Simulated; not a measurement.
# ThSb (antiNiAs): from the first guess to the electronic structure

What volume does ThSb (antiNiAs) take, and is it a metal or an insulator at this level? The pressure is brought towards zero step by step, and the electronic structure follows. This structure was made by substitution into a known type, so it needn't be the compound's stable form.

Program: an electronic-structure code. Level of theory: DFT PBE, scalar-relativistic, plane waves, PAW. These are calculated values, not measurements.

### Step 1. The structure to begin with

Symmetry: P6_3/mmc, No. 194, hexagonal system. The conventional cell has a = 4.909 Å, b = 4.909 Å, c = 6.843 Å, α = 90.00°, β = 90.00°, γ = 120.00°. Th (site symmetry -6m2) has 6 Sb at 3.31 Å as nearest neighbours. Around Sb (site symmetry -3m) lie 6 Th at 3.31 Å and 2 Sb at 3.42 Å.

As a file:

```
CELL_PARAMETERS angstrom
4.90949 0.00000 0.00000
-2.45475 4.25175 0.00000
0.00000 0.00000 6.84263
ATOMIC_POSITIONS crystal
Th 0.33333 0.66667 0.25000
Th 0.66667 0.33333 0.75000
Sb 0.00000 0.00000 0.00000
Sb 0.00000 0.00000 0.50000
```

### Step 2. The first run (PBE, 4×4×4 mesh)

Contents of input.yaml:

```yaml
crystal:
  lattice:
    - [4.9094932526, 0.0, 0.0]
    - [-2.4547466263, 4.2517458764, 0.0]
    - [0.0, 0.0, 6.8426316568]
  atoms:
    - { symbol: Th, position: [0.3333333333, 0.6666666667, 0.25] }
    - { symbol: Th, position: [0.6666666667, 0.3333333333, 0.75] }
    - { symbol: Sb, position: [0.0, 0.0, 0.0] }
    - { symbol: Sb, position: [0.0, 0.0, 0.5] }
basis:
  ecutwfc: 420
  ecutrho_ratio: 4
kpoints:
  mp_grid: { grid: [4, 4, 4] }
hamiltonian:
  xc: pbe
scf:
  occupations: { method: gaussian, width: 0.05 }
output:
  forces: true
  stress: true
  eigenvalues: true
```

Log, cut to the lines that bear on the results:

```text
Warning: RAYON_NUM_THREADS=2 ignored (pool sized by the plan → 2); use --threads N
[...]
Pseudopotentials: kind: paw
Pseudopotential: Th, paw, valence charge 12, recommended cutoff 420 eV (normal), Th.paw
Pseudopotential: Sb, paw, valence charge 15, recommended cutoff 420 eV (normal), Sb.paw
Functional definition: PBE
[...]
Crystal: 4 atoms, lattice volume = 142.833 Å³
Basis set: ecut = 420 eV, 2777 PW (Γ), exchange–correlation on 72×72×96 points (8 copies of the dense FFT grid, shifted against one another)
Bands: 33, of which v1, the nominal top of the filled ones, is band 27 counted from 1 (26 counted from 0)
Symmetry: 24 space group operations
Space group: P63/mmc (ITA 194), of the structure as read, at distance tolerance 5.2e-5 Å
[...]
SCF converged after 7 iterations
Free energy (F): -39438.772917 eV
[...]
E sigma→0 (E₀):  -39438.772006 eV
Entropy (-TS):   -0.001822 eV (-0.455 meV/atom)
Fermi energy:    11.311375 eV
[...]
--- Forces (eV/Å), atoms counted from 1 ---
  atom   1  Th     0.00000000     0.00000000     0.00000000
  atom   2  Th     0.00000000    -0.00000000     0.00000000
  atom   3  Sb     0.00000000     0.00000000     0.00000000
  atom   4  Sb     0.00000000     0.00000000     0.00000000
[...]
--- Stress (GPa, compression-positive) ---
       -8.676146       0.000000       0.000000
        0.000000      -8.676146       0.000000
        0.000000       0.000000      -1.942992
  P = ⅓ Tr σ = -6.4318 GPa (-64.318 kbar)
--- Band table (eV; the first three rows and the last of 12) ---
[...]
```

It took 4.7 s on 2 threads of an x86-64 CPU, shared host; peak memory 0.46 GiB.

In short: volume 35.708 Å³/atom, pressure -6.43 GPa, no gap.

### Step 3. Shape and atoms relaxed at this volume (PBE, 4×4×4 mesh)

Changes to input.yaml since step 2:

```diff
@@ -23 +23,5 @@
   eigenvalues: true
+relax:
+  f_tol: 0.04
+  max_steps: 40
+  cell: { stress_tol: 0.4, fix: [volume] }
```

Log:

```text
Warning: RAYON_NUM_THREADS=2 ignored (pool sized by the plan → 2); use --threads N
Engine: dft, x86_64-unknown-linux-gnu
[... 4 set-up lines as earlier in the session ...]
  parameter kappa = 0.804
  parameter beta = 0.06672455060314922
  exchange = pbe_x(kappa = kappa, mu = beta*pi^2/3)
  correlation = pbe_c(beta = beta)
Crystal: 4 atoms, lattice volume = 142.833 Å³
Basis set: ecut = 420 eV, 2777 PW (Γ), exchange–correlation on 72×72×96 points (8 copies of the dense FFT grid, shifted against one another)
Bands: 33, of which v1, the nominal top of the filled ones, is band 27 counted from 1 (26 counted from 0)
[... 2 set-up lines as earlier in the session ...]
k-points: 12 of 64
Non-local potential: Th, projectors of the file, l = 0: 3, l = 1: 2, l = 2: 2, l = 3: 3
Non-local potential: Sb, projectors of the file, l = 0: 2, l = 1: 2, l = 2: 2, l = 3: 2
PAW form: soft (Blöchl's): semilocal exchange-correlation on the pseudo side does not see the compensation charge
PAW one-centre angular grid: Th, 590 points (default); XC on 64 Gauss nodes
PAW one-centre angular grid: Sb, 590 points (default); XC on 64 Gauss nodes
Initial density: superposition of atomic densities (neutral atoms: chi_scale 0, normalization atom), corrected by the library's trained network
Initial wavefunctions: pseudopotential atomic-orbital guess
Functional: x = pbe(κ = 0.804, μ = 0.2195149727645171), c = pbe(β = 0.06672455060314922)
SCF iter   1: F=—  HF=-39438.774218 eV  |F-HF|=—  |Δ(HF+E_count)|=         —  Δρ=3.60e-3  dr2=1.10e-2  ethr=1.77e-3  ⟨swp⟩=7.6  Hψ=1762  notcnv=0
preconditioner: auto → Kerker (q_TF=auto, 2.320 Å⁻¹)  [metal: Δε(μ)=0.043 eV  Ē_g=4.677 eV  σ=0.050 eV  W_gap=0.45  n_scr=22 (ndim 8)  ℏωp=13.2 eV  f_vac=0.000  D(μ)=1.55/eV (n_scr^D=2)]
SCF iter   2: F=—  HF=-39438.772515 eV  |F-HF|=—  |Δ(HF+E_count)|=   1.70e-3  Δρ=2.00e-3  dr2=4.50e-3  ethr=2.04e-5  ⟨swp⟩=2.9  Hψ=865  notcnv=0  defer=1
SCF iter   3: F=—  HF=-39438.772995 eV  |F-HF|=—  |Δ(HF+E_count)|=   4.80e-4  Δρ=5.26e-4  dr2=5.08e-4  ethr=8.33e-6  ⟨swp⟩=2.4  Hψ=627  notcnv=0  defer=1
SCF iter   4: F=—  HF=-39438.772918 eV  |F-HF|=—  |Δ(HF+E_count)|=   7.66e-5  Δρ=2.11e-4  dr2=1.29e-4  ethr=9.41e-7  ⟨swp⟩=2.0  Hψ=616  notcnv=0  defer=1
SCF iter   5: F=—  HF=-39438.772921 eV  |F-HF|=—  |Δ(HF+E_count)|=   2.60e-6  Δρ=8.07e-5  dr2=1.19e-5  ethr=2.40e-7  ⟨swp⟩=2.2  Hψ=467  notcnv=0  defer=1
SCF iter   6: F=—  HF=-39438.772917 eV  |F-HF|=—  |Δ(HF+E_count)|=   4.13e-6  Δρ=2.33e-5  dr2=9.59e-7  ethr=2.20e-8  ⟨swp⟩=2.5  Hψ=551  notcnv=0  defer=4
SCF iter   7: F=-39438.772917 eV  HF=-39438.772917 eV  |F-HF|=7.27e-9  |Δ(HF+E_count)|=   3.71e-9  Δρ=4.03e-6  dr2=2.64e-8  ethr=1.85e-10  ⟨swp⟩=13.7  Hψ=2368  notcnv=0
SCF 1 converged in 7 iterations: F = -39438.772917 eV  dr2 = 2.64e-8
relax step   1: F+E_penalty+E_count = -39438.77291689 eV  Δ(F+E_penalty+E_count) = +0.000e0 eV  max|allowed force component| = 4.973e-17 eV/Å  Δτ_max = 0.0000 Å  P = -6.432 GPa  Ω = 142.833 Å³  fix = [volume]  reactions: volume -6.432 GPa  (7 SCF iters, dr2 threshold 1.00e-7 eV, accepted)
[... 12 lines left out ...]
relax step   2: F+E_penalty+E_count = -39439.03087058 eV  Δ(F+E_penalty+E_count) = -2.580e-1 eV  max|allowed force component| = 3.007e-17 eV/Å  Δτ_max = 0.0000 Å  P = -6.106 GPa  Ω = 142.833 Å³  energy of the carried Pulay correction = -4.157e-5 eV  fix = [volume]  reactions: volume -6.106 GPa  (6 SCF iters, dr2 threshold 4.00e-7 eV, accepted)
[... 10 lines left out ...]
relax step   3: F+E_penalty+E_count = -39439.27565325 eV  Δ(F+E_penalty+E_count) = -2.448e-1 eV  max|allowed force component| = 2.313e-17 eV/Å  Δτ_max = 0.0000 Å  P = -6.135 GPa  Ω = 142.833 Å³  energy of the carried Pulay correction = -8.427e-5 eV  fix = [volume]  reactions: volume -6.135 GPa  (6 SCF iters, dr2 threshold 4.00e-7 eV, accepted)
[... 10 lines left out ...]
relax step   4: F+E_penalty+E_count = -39439.38246161 eV  Δ(F+E_penalty+E_count) = -1.068e-1 eV  max|allowed force component| = 7.055e-17 eV/Å  Δτ_max = 0.0000 Å  P = -6.508 GPa  Ω = 142.833 Å³  energy of the carried Pulay correction = -1.283e-4 eV  fix = [volume]  reactions: volume -6.508 GPa  (5 SCF iters, dr2 threshold 4.00e-7 eV, accepted)
[... 7 lines left out ...]
relax step   5: F+E_penalty+E_count = -39439.38522968 eV  Δ(F+E_penalty+E_count) = -2.768e-3 eV  max|allowed force component| = 9.714e-17 eV/Å  Δτ_max = 0.0000 Å  P = -6.586 GPa  Ω = 142.833 Å³  energy of the carried Pulay correction = -1.362e-4 eV  fix = [volume]  reactions: volume -6.586 GPa  (4 SCF iters, dr2 threshold 4.00e-7 eV, accepted)
[... 10 lines left out ...]
relax step   6: F+E_penalty+E_count = -39439.39937890 eV  Δ(F+E_penalty+E_count) = -1.415e-2 eV  max|allowed force component| = 9.714e-17 eV/Å  Δτ_max = 0.0000 Å  P = -6.387 GPa  Ω = 142.833 Å³  fix = [volume]  reactions: volume -6.387 GPa  stress off target by 3.71e-1 GPa on what of the cell is left free  SCF on the basis re-selected at this cell (its energy is not comparable with the rows above)  (5 SCF iters)
basis re-selected at this cell: Δ(F+E_penalty+E_count) = -1.415e-2 eV, ΔP = +0.199 GPa vs the last step (what re-selecting the basis moved, of the pressure what is left beyond the Pulay correction that the steps carried, after the strain that the cell walked since its last selection, with what the two solves' SCF thresholds leave and, on support functions, any second-order correction that the steps lacked; it is no measure of the basis error at this ecutwfc). The dense FFT grid was sized anew with the basis: this SCF ran on 32×32×54 points, the steps before it on 36×36×48, so part of this shift can come from that change (see relax.cell in the input reference). This SCF's stress stands 3.71e-1 GPa from its target on what of the cell is left free (relax.cell.stress_tol is 4.00e-1 GPa) and its largest allowed force component is 9.71e-17 eV/Å (relax.f_tol is 4.00e-2 eV/Å): within both
SCF converged after 5 iterations
Free energy (F): -39439.399379 eV
Harris-Foulkes:  -39439.399379 eV  (|F-HF|=2.40e-10)
Internal energy: -39439.393221 eV  (E = F + TS)
E sigma→0 (E₀):  -39439.396300 eV
Entropy (-TS):   -0.006158 eV (-1.540 meV/atom)
Fermi energy:    11.149608 eV
--- Per-component energies (eV) ---
  E_band       = -417.761438
  E_kinetic    = 855.307009
  E_local      = -4314.368675  (includes V_loc(G=0)·N_el)
  E_nonlocal   = 1044.050530
  E_hartree    = 1813.889405
  E_xc         = -1049.679380
  E_vxc        = -541.312133  (∫ρ·V_xc dr)
  E_paw        = -33251.980497  (= ΣΔE_a)
  E_vpaw       = -1089.216794  (= ΣTr[D̂ρ^β])
  E_aug_tail   = -0.000004  (compensation charges beyond the density's cutoff)
  E_ewald      = -4536.611609
  E_smearing   = -0.006158  (= −TS)
  E_closure    = 0.000000  (closes the sum)
  Σ components = -39439.399379   (vs F -39439.399379, Δ=0.00e0)
--- Forces (eV/Å), atoms counted from 1 ---
  atom   1  Th     0.00000000    -0.00000000    -0.00000000
  atom   2  Th     0.00000000     0.00000000     0.00000000
  atom   3  Sb     0.00000000    -0.00000000    -0.00000000
  atom   4  Sb     0.00000000    -0.00000000     0.00000000
  max |Σ_I F_I| component: 1.05e-30 eV/Å
--- Stress (GPa, compression-positive) ---
       -6.572164      -0.000000      -0.000000
       -0.000000      -6.572164      -0.000000
       -0.000000      -0.000000      -6.015950
  P = ⅓ Tr σ = -6.3868 GPa (-63.868 kbar)
--- Band table (eV; the first three rows and the last of 12) ---
  k-point 0: bands = ["-29.3903", "-29.3855", "-17.3646", "-17.3646", "-17.3593", "-17.3593", "-17.3426", "-17.3297", "-17.3277", "-17.3277", "-17.3265", "-17.3265", "-7.4152", "-7.1648", "-7.1100", "-7.1100", "-7.1088", "-7.1088", "1.0965", "2.6944", "6.3795", "9.1069", "9.1069", "9.5650", "9.5650", "10.6411", "10.7723", "11.4673", "11.4673", "11.4760", "11.6627", "11.8837", "11.8837"]
[... 3 lines left out ...]
--- Relaxed structure (5 steps of the walk, 5 accepted, 1 SCFs on fresh bases) ---
  F+E_penalty+E_count = -39439.39937890 eV   max|allowed force component| = 9.714e-17 eV/Å   (the final SCF, on the basis selected at the relaxed cell)
  cell:  # Å, volume = 142.8325 Å³
    - [4.557242538058217, -1.3445750611321007e-32, -7.156672411568938e-101]
    - [-2.2786212690291086, 3.9466878091654873, 1.2270964020418037e-33]
    - [-9.974649252274587e-101, 1.9748519621325427e-33, 7.9413111447685605]
  atoms:
    - { symbol: Th, position: [0.3333333333333333, 0.6666666666666667, 0.25] }
    - { symbol: Th, position: [0.6666666666666667, 0.3333333333333333, 0.75] }
    - { symbol: Sb, position: [-2.9110343763637615e-34, -2.1280336707626554e-34, -1.1727517282972086e-35] }
    - { symbol: Sb, position: [-2.644138070297864e-34, -2.9018640964945304e-34, 0.5] }
```

Wall time 24 s (2 threads of an x86-64 CPU, shared host); peak memory 0.49 GiB.

The steps of the relaxation:

| step | energy from step 1 (meV/atom) | largest force component (eV/Å) | pressure (GPa) | volume (Å³/atom) |
| --- | --- | --- | --- | --- |
| 1 | 0.0 | 0.000 | -6.43 | 35.708 |
| 2 | -64.5 | 0.000 | -6.11 | 35.708 |
| 3 | -125.7 | 0.000 | -6.13 | 35.708 |
| 4 | -152.4 | 0.000 | -6.51 | 35.708 |
| 5 | -153.1 | 0.000 | -6.59 | 35.708 |
| 6 | -156.6 | 0.000 | -6.39 | 35.708 |

Step 1 is the start. Step 6 repeats the geometry before it on a plane-wave basis chosen anew for the final cell, which shifts the energy by -3.5 meV/atom. The run keeps the 24 symmetry operations that it found, so it can't reach a distortion that breaks them.

This gives: volume 35.708 Å³/atom, pressure -6.39 GPa, metallic.

### Step 4. Stepping to 34.188 Å³/atom, shape and atoms relaxed (PBE, 4×4×4 mesh)

Changes to input.yaml since step 3:

```diff
@@ -2,5 +2,5 @@
   lattice:
-    - [4.9094932526, 0.0, 0.0]
-    - [-2.4547466263, 4.2517458764, 0.0]
-    - [0.0, 0.0, 6.8426316568]
+    - [4.4916221703, 0.0, 0.0]
+    - [-2.2458110852, 3.8898589037, 0.0]
+    - [0.0, 0.0, 7.8269631035]
   atoms:
```

Log:

```text
Warning: RAYON_NUM_THREADS=2 ignored (pool sized by the plan → 2); use --threads N
[... 9 set-up lines as earlier in the session ...]
Crystal: 4 atoms, lattice volume = 136.751 Å³
Basis set: ecut = 420 eV, 2649 PW (Γ), exchange–correlation on 64×64×108 points (8 copies of the dense FFT grid, shifted against one another)
Bands: 33, of which v1, the nominal top of the filled ones, is band 27 counted from 1 (26 counted from 0)
[... 2 set-up lines as earlier in the session ...]
k-points: 12 of 64
[... 8 set-up lines as earlier in the session ...]
SCF iter   1: F=—  HF=-39439.595762 eV  |F-HF|=—  |Δ(HF+E_count)|=         —  Δρ=4.71e-3  dr2=1.34e-2  ethr=1.77e-3  ⟨swp⟩=6.7  Hψ=1688  notcnv=0
preconditioner: auto → Resta (q_TF=auto, 2.337 Å⁻¹)  ε∞=9.2  [insulator: Δε(μ)=0.085 eV  Ē_g=4.702 eV  σ=0.050 eV  W_gap=0.77  n_scr=34 (ndim 8)  ℏωp=13.5 eV  f_vac=0.000  D(μ)=4.80/eV (n_scr^D=36)  ε∞_Penn≈9.2]
SCF iter   2: F=—  HF=-39439.597006 eV  |F-HF|=—  |Δ(HF+E_count)|=   1.24e-3  Δρ=2.66e-3  dr2=4.72e-3  ethr=2.47e-5  ⟨swp⟩=3.3  Hψ=936  notcnv=0  defer=9
SCF iter   3: F=—  HF=-39439.599252 eV  |F-HF|=—  |Δ(HF+E_count)|=   2.25e-3  Δρ=4.96e-4  dr2=2.95e-4  ethr=8.74e-6  ⟨swp⟩=2.0  Hψ=487  notcnv=0  defer=9
SCF iter   4: F=—  HF=-39439.599183 eV  |F-HF|=—  |Δ(HF+E_count)|=   6.88e-5  Δρ=1.53e-4  dr2=4.61e-5  ethr=5.46e-7  ⟨swp⟩=2.0  Hψ=668  notcnv=0  defer=9
SCF iter   5: F=—  HF=-39439.599180 eV  |F-HF|=—  |Δ(HF+E_count)|=   2.95e-6  Δρ=5.26e-5  dr2=3.79e-6  ethr=8.53e-8  ⟨swp⟩=2.0  Hψ=681  notcnv=0  defer=9
SCF iter   6: F=—  HF=-39439.599181 eV  |F-HF|=—  |Δ(HF+E_count)|=   8.16e-7  Δρ=1.38e-5  dr2=2.09e-7  ethr=7.02e-9  ⟨swp⟩=2.1  Hψ=465  notcnv=0  defer=9
SCF iter   7: F=-39439.599181 eV  HF=-39439.599181 eV  |F-HF|=1.37e-9  |Δ(HF+E_count)|=   9.05e-9  Δρ=1.79e-6  dr2=4.75e-9  ethr=1.85e-10  ⟨swp⟩=13.0  Hψ=2009  notcnv=0
SCF 1 converged in 7 iterations: F = -39439.599181 eV  dr2 = 4.75e-9
relax step   1: F+E_penalty+E_count = -39439.59918131 eV  Δ(F+E_penalty+E_count) = +0.000e0 eV  max|allowed force component| = 4.163e-17 eV/Å  Δτ_max = 0.0000 Å  P = -4.040 GPa  Ω = 136.751 Å³  fix = [volume]  reactions: volume -4.040 GPa  (7 SCF iters, dr2 threshold 1.00e-7 eV, accepted)
[... 10 lines left out ...]
relax step   2: F+E_penalty+E_count = -39439.60284052 eV  Δ(F+E_penalty+E_count) = -3.659e-3 eV  max|allowed force component| = 4.626e-17 eV/Å  Δτ_max = 0.0000 Å  P = -4.111 GPa  Ω = 136.751 Å³  energy of the carried Pulay correction = +2.316e-6 eV  fix = [volume]  reactions: volume -4.111 GPa  (4 SCF iters, dr2 threshold 4.00e-7 eV, accepted)
[... 9 lines left out ...]
relax step   3: F+E_penalty+E_count = -39439.60282913 eV  Δ(F+E_penalty+E_count) = +1.139e-5 eV  max|allowed force component| = 2.776e-17 eV/Å  Δτ_max = 0.0000 Å  P = -4.111 GPa  Ω = 136.751 Å³  fix = [volume]  reactions: volume -4.111 GPa  stress off target by 6.44e-2 GPa on what of the cell is left free  SCF on the basis re-selected at this cell (its energy is not comparable with the rows above)  (4 SCF iters)
basis re-selected at this cell: Δ(F+E_penalty+E_count) = +1.139e-5 eV, ΔP = +0.000 GPa vs the last step (what re-selecting the basis moved, of the pressure what is left beyond the Pulay correction that the steps carried, after the strain that the cell walked since its last selection, with what the two solves' SCF thresholds leave and, on support functions, any second-order correction that the steps lacked; it is no measure of the basis error at this ecutwfc). The dense FFT grid was sized anew with the basis: this SCF ran on 30×30×54 points, the steps before it on 32×32×54, so part of this shift can come from that change (see relax.cell in the input reference). This SCF's stress stands 6.44e-2 GPa from its target on what of the cell is left free (relax.cell.stress_tol is 4.00e-1 GPa) and its largest allowed force component is 2.78e-17 eV/Å (relax.f_tol is 4.00e-2 eV/Å): within both
SCF converged after 4 iterations
Free energy (F): -39439.602829 eV
Harris-Foulkes:  -39439.602829 eV  (|F-HF|=3.86e-10)
Internal energy: -39439.597905 eV  (E = F + TS)
E sigma→0 (E₀):  -39439.600367 eV
Entropy (-TS):   -0.004924 eV (-1.231 meV/atom)
Fermi energy:    11.734123 eV
--- Per-component energies (eV) ---
  E_band       = -384.859385
  E_kinetic    = 858.768816
  E_local      = -4211.531146  (includes V_loc(G=0)·N_el)
  E_nonlocal   = 1044.222368
  E_hartree    = 1778.265048
  E_xc         = -1051.366018
  E_vxc        = -543.576793  (∫ρ·V_xc dr)
  E_paw        = -33252.033369  (= ΣΔE_a)
  E_vpaw       = -1089.272929  (= ΣTr[D̂ρ^β])
  E_aug_tail   = -0.000004  (compensation charges beyond the density's cutoff)
  E_ewald      = -4605.923600
  E_smearing   = -0.004924  (= −TS)
  E_closure    = 0.000000  (closes the sum)
  Σ components = -39439.602829   (vs F -39439.602829, Δ=0.00e0)
--- Forces (eV/Å), atoms counted from 1 ---
  atom   1  Th    -0.00000000    -0.00000000     0.00000000
  atom   2  Th    -0.00000000     0.00000000     0.00000000
  atom   3  Sb    -0.00000000    -0.00000000     0.00000000
  atom   4  Sb    -0.00000000     0.00000000     0.00000000
  max |Σ_I F_I| component: 3.70e-17 eV/Å
--- Stress (GPa, compression-positive) ---
       -4.078917      -0.000000       0.000000
       -0.000000      -4.078917       0.000000
        0.000000       0.000000      -4.175551
  P = ⅓ Tr σ = -4.1111 GPa (-41.111 kbar)
--- Band table (eV; the first three rows and the last of 12) ---
  k-point 0: bands = ["-28.6594", "-28.6538", "-16.7742", "-16.7742", "-16.7682", "-16.7682", "-16.7494", "-16.7358", "-16.7320", "-16.7320", "-16.7306", "-16.7306", "-6.7646", "-6.4691", "-6.3869", "-6.3869", "-6.3826", "-6.3826", "1.5543", "3.2860", "6.8297", "9.7147", "9.7147", "10.1693", "10.1693", "11.1733", "11.2588", "12.0782", "12.0782", "12.1137", "12.2859", "12.5674", "12.5674"]
[... 3 lines left out ...]
--- Relaxed structure (2 steps of the walk, 2 accepted, 1 SCFs on fresh bases) ---
  F+E_penalty+E_count = -39439.60282913 eV   max|allowed force component| = 2.776e-17 eV/Å   (the final SCF, on the basis selected at the relaxed cell)
  cell:  # Å, volume = 136.7509 Å³
    - [4.465020681401606, 2.869656176143935e-11, -3.183305964027488e-30]
    - [-2.232510340725655, 3.8668213385023473, -4.28825306019287e-19]
    - [-1.560471050566486e-33, -8.628590216699244e-19, 7.920503140859004]
  atoms:
    - { symbol: Th, position: [0.3333333333333333, 0.6666666666666666, 0.24999999999999997] }
    - { symbol: Th, position: [0.6666666666666667, 0.3333333333333333, 0.75] }
    - { symbol: Sb, position: [2.989484497578342e-34, -8.458225357836112e-35, -4.101058352006313e-36] }
    - { symbol: Sb, position: [3.009265538105056e-34, -4.81482486096809e-35, 0.49999999999999994] }
```

It took 10 s on 2 threads of an x86-64 CPU, shared host; peak memory 0.47 GiB.

Step by step:

| step | energy from step 1 (meV/atom) | largest force component (eV/Å) | pressure (GPa) | volume (Å³/atom) |
| --- | --- | --- | --- | --- |
| 1 | 0.0 | 0.000 | -4.04 | 34.188 |
| 2 | -0.9 | 0.000 | -4.11 | 34.188 |
| 3 | -0.9 | 0.000 | -4.11 | 34.188 |

Step 1 is the start. Step 3 repeats the geometry before it on a plane-wave basis chosen anew for the final cell, which leaves the energy as it was.

In short: volume 34.188 Å³/atom, pressure -4.11 GPa, metallic.

### Step 5. Volume 32.478 Å³/atom, shape and atoms relaxed (PBE, 4×4×4 mesh)

Changes to input.yaml since step 4:

```diff
@@ -2,5 +2,5 @@
   lattice:
-    - [4.4916221703, 0.0, 0.0]
-    - [-2.2458110852, 3.8898589037, 0.0]
-    - [0.0, 0.0, 7.8269631035]
+    - [4.389327742, 0.0, 0.0]
+    - [-2.194663871, 3.8012693301, 0.0]
+    - [0.0, 0.0, 7.7862313855]
   atoms:
```

Log, cut to the lines that bear on the results:

```text
Warning: RAYON_NUM_THREADS=2 ignored (pool sized by the plan → 2); use --threads N
[...]
[... 4 set-up lines as earlier in the session ...]
[...]
Crystal: 4 atoms, lattice volume = 129.913 Å³
[...]
  F+E_penalty+E_count = -39439.70834517 eV   max|allowed force component| = 3.701e-17 eV/Å   (the final SCF, on the basis selected at the relaxed cell)
  cell:  # Å, volume = 129.9134 Å³
    - [4.389327741995503, 0.0, 0.0]
    - [-2.1946638709977515, 3.801269330103894, 0.0]
    - [0.0, 0.0, 7.7862313855]
  atoms:
    - { symbol: Th, position: [0.3333333333333333, 0.6666666666666667, 0.25] }
    - { symbol: Th, position: [0.6666666666666667, 0.3333333333333333, 0.7500000000000001] }
    - { symbol: Sb, position: [0.0, 0.0, 0.0] }
    - { symbol: Sb, position: [0.0, 0.0, 0.5] }
```

Run time: 5.9 s. Hardware: 2 threads of an x86-64 CPU, shared host; peak memory 0.47 GiB.

Relaxation path:

| step | energy from step 1 (meV/atom) | largest force component (eV/Å) | pressure (GPa) | volume (Å³/atom) |
| --- | --- | --- | --- | --- |
| 1 | 0.0 | 0.000 | -0.67 | 32.478 |
| 2 | 0.0 | 0.000 | -0.67 | 32.478 |

Step 1 is the start. Step 2 repeats the geometry before it on a plane-wave basis chosen anew for the final cell, which leaves the energy as it was.

This gives: volume 32.478 Å³/atom, pressure -0.67 GPa, metallic.

(Continued in part 2 of 2.)
